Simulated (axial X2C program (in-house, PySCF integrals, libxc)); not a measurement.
**CnF: EOM-EA-CCSD levels**

Aim: EOM-EA-CCSD levels of CnF, with spin–orbit coupling in the Hamiltonian from the start.

Method: two-component X2C with atomic mean-field terms, Cn dyall-acv3z, F dyall-av3z; program: an in-house X2C program for linear molecules on PySCF integrals.

All values are calculated.

**1. Set-up**

task.json

```json
{
 "zs": [
  112,
  9
 ],
 "q": 0,
 "bas": [
  "dyall-acv3z",
  "dyall-av3z"
 ],
 "r0": 1.86,
 "eom": "ea",
 "thr": -2.0,
 "nmax": 92,
 "grid": [
  1,
  0.96,
  1.045,
  0.92,
  1.09,
  1.15
 ]
}
```

Keys: zs atomic numbers; q charge; bas basis sets; r0 starting distance in Å; eom kind of EOM run; thr threshold in hartree for freezing inner shells (an s shell follows its p shell); nmax most natural virtual spinors; grid distances as factors.

Run with:

```bash
> python soeom_b.py task.json out
```

Nuclei are Gaussian, cores are contracted, and the Gaunt term is on.

**2. EOM-EA-CCSD at 2.079 Å**

Reference: the closed shell CnF⁺; 18 electrons correlated, 90 virtual spinors; roots sought by Ω: 1/2: 5, 3/2: 4, 5/2: 2, 7/2: 1.

Output:

```text
two-component X2C + atomic mean field  HF
basis functions 277  fitting functions 1257  grid points 5078
iter        total energy     max residual
   1     -47340.611375523     2.15e+00
   2     -47340.669359920     1.75e-02
   3     -47340.670745531     4.99e-03
   4     -47340.671347697     3.61e-03
   5     -47340.671731325     1.80e-03
   6     -47340.671919894     1.45e-03
   7     -47340.672096539     1.05e-03
   8     -47340.672245425     5.47e-04
   9     -47340.672283417     2.03e-04
  10     -47340.672287933     8.43e-05
  11     -47340.672288384     4.08e-05
  12     -47340.672288641     2.44e-05
  13     -47340.672288750     1.09e-05
  14     -47340.672288775     4.81e-06
  15     -47340.672288779     2.21e-06
  16     -47340.672288779     8.81e-07
converged
one-electron -64010.87730483  Coulomb 17191.91805596  exact exchange -715.89700834  xc functional 0.00000000  nuclear repulsion 256.57076893  atomic mean-field constant -62.38680050
correlated 18  virtual 330  natural virtual 90  E(MP2) -0.675981861  MP2 remainder -0.131062227
iter   CCSD correlation   residual
   1     -0.503056836   1.94e-01
   2     -0.520151811   1.20e-01
   3     -0.527858237   4.45e-02
   4     -0.528670540   2.28e-02
   5     -0.528885603   1.28e-02
   6     -0.529107875   8.83e-03
   7     -0.529204372   5.90e-03
   8     -0.529271393   3.73e-03
   9     -0.529342994   2.73e-03
  10     -0.529344954   2.03e-03
  11     -0.529347765   1.35e-03
  12     -0.529365066   8.32e-04
  13     -0.529360699   4.56e-04
  14     -0.529367407   2.71e-04
  15     -0.529365644   1.67e-04
  16     -0.529364315   9.79e-05
  17     -0.529363692   6.22e-05
  18     -0.529362644   4.50e-05
  19     -0.529362319   3.22e-05
  20     -0.529362142   2.46e-05
  21     -0.529361542   1.88e-05
  22     -0.529361509   1.42e-05
  23     -0.529361146   1.05e-05
  24     -0.529361029   7.07e-06
  25     -0.529361031   4.26e-06
(T) -0.018929757  T1 0.0486  D1 0.1341  max T2 0.144
EOM-EA-CCSD roots
2*Omega      energy/Eh   energy/eV  one-particle weight
    1      -0.40864449    -11.1198      0.953
    1      -0.22441673     -6.1067      0.961
    1      -0.15029394     -4.0897      0.002
    1      -0.12995759     -3.5363      0.921
    1      -0.10172330     -2.7680      0.332
    3      -0.17996593     -4.8971      0.010
    3      -0.15074064     -4.1019      0.969
    3      -0.09223061     -2.5097      0.000
    3      -0.07677490     -2.0892      0.003
    5      -0.13967000     -3.8006      0.000
    5      -0.07071341     -1.9242      0.000
    7      -0.04808903     -1.3086      0.000
```

T1 in the output is the amplitude norm over the root of the electron number; divide by √2 for the Lee–Taylor value.

```
  Ω  binding energy (eV)  above lowest (cm⁻¹)                          spinor  weight
1/2               11.120                    0  26% F pσ, 25% Cn dσ, 23% Cn sσ    0.95
1/2                6.107                40430             74% Cn pπ, 9% Cn pσ    0.96
3/2                4.102                56600              88% Cn pπ, 8% F pπ    0.97
1/2                3.536                61160  64% Cn pσ, 13% Cn pπ, 6% Cn dσ    0.92
```

Wall time 60 s (1 thread of Arm Neoverse N1, shared host); peak memory 1.3 GiB.

**3. EOM-EA-CCSD at 1.996 Å**

```
  Ω  binding energy (eV)  above lowest (cm⁻¹)                          spinor  weight
1/2               10.860                    0  26% Cn dσ, 23% F pσ, 22% Cn sσ    0.96
1/2                5.951                39590             76% Cn pπ, 6% Cn pσ    0.97
3/2                4.075                54730              87% Cn pπ, 9% F pπ    0.96
1/2                3.371                60400   66% Cn pσ, 9% Cn pπ, 7% Cn dσ    0.96
1/2                2.692                65880                       87% Cn sσ    0.99
```

It took 57 s on 1 thread of Arm Neoverse N1, shared host; peak memory 1.3 GiB.

**4. EOM-EA-CCSD at 2.173 Å**

```csv
Ω,binding energy (eV),above lowest (cm⁻¹),spinor,weight
1/2,11.353,0,"29% F pσ, 25% Cn sσ, 23% Cn dσ",0.95
1/2,6.264,41050,"72% Cn pπ, 13% Cn pσ",0.95
3/2,4.125,58300,"89% Cn pπ, 8% F pπ",0.97
```

Run time: 65 s. Hardware: 1 thread of Arm Neoverse N1, shared host; peak memory 1.3 GiB.

**5. EOM-EA-CCSD at 1.913 Å**

```csv
Ω,binding energy (eV),above lowest (cm⁻¹),spinor,weight
1/2,10.542,0,"27% Cn dσ, 20% Cn sσ, 20% F pσ",0.96
1/2,5.778,38430,"76% Cn pπ, 7% F pπ",0.97
3/2,4.015,52650,"85% Cn pπ, 10% F pπ",0.76
1/2,3.233,58960,"69% Cn pσ, 7% Cn dσ, 7% Cn pπ",0.89
1/2,2.690,63330,87% Cn sσ,0.98
3/2,1.521,72770,99% Cn pπ,0.91
```

Run time: 53 s. Hardware: 1 thread of Arm Neoverse N1, shared host; peak memory 1.3 GiB.

**6. EOM-EA-CCSD at 2.266 Å**

```
  Ω  binding energy (eV)  above lowest (cm⁻¹)                          spinor  weight
1/2               11.534                    0  32% F pσ, 26% Cn sσ, 21% Cn dσ    0.94
1/2                6.409                41340            70% Cn pπ, 17% Cn pσ    0.93
3/2                4.063                60250              90% Cn pπ, 7% F pπ    0.73
1/2                3.703                63160  61% Cn pσ, 18% Cn pπ, 7% Cn sσ    0.66
```

Run time: 67 s. Hardware: 1 thread of Arm Neoverse N1, shared host; peak memory 1.3 GiB.

**7. EOM-EA-CCSD at 2.391 Å**

| Ω | binding energy (eV) | above lowest (cm⁻¹) | spinor | weight |
| --- | --- | --- | --- | --- |
| 1/2 | 11.706 | 0 | 37% F pσ, 26% Cn sσ, 19% Cn dσ | 0.93 |
| 1/2 | 6.577 | 41380 | 65% Cn pπ, 24% Cn pσ | 0.87 |
| 3/2 | 4.109 | 61280 | 92% Cn pπ, 6% F pπ | 0.94 |
| 1/2 | 3.800 | 63770 | 59% Cn pσ, 22% Cn pπ | 0.67 |

It took 73 s on 1 thread of Arm Neoverse N1, shared host; peak memory 1.3 GiB.

**8. Curves of the states**

Energies in eV from the lowest point of the lowest state; states are followed by energy order within each Ω.

```
R (Å)  (1)Ω=1/2  (2)Ω=1/2
1.913    0.1376    4.9024
1.996    0.0000    4.9086
2.079    0.0051    5.0182
2.173    0.1100    5.1990
2.266    0.2675    5.3925
2.391    0.4901    5.6199
```

Constants where the minimum is well bracketed (masses 285.000 and 18.998 u):

```
   state  Te (cm⁻¹)  Re (Å)  ωe (cm⁻¹)
(1)Ω=1/2          0   2.032        501
```

**9. Outcome**

| quantity | value |
| --- | --- |
| lowest root at 2.079 Å | Ω = 1/2, 11.120 eV |
| next root led by one particle | Ω = 1/2, about 40430 cm⁻¹ higher |
| T1 of the reference | 0.034 |
| lowest state, Re and ωe | 2.032 Å, 501 cm⁻¹ |

The added electron is bound by 11.12 eV in a spinor of 26% F pσ, 25% Cn dσ, 23% Cn sσ. Errors of 0.1 to 0.3 eV are usual at this size, and roots led by higher excitations are left out, so the list is incomplete, and low states of that kind can be missing. T1 or the largest double amplitude of the reference is raised, which lowers the reliability.
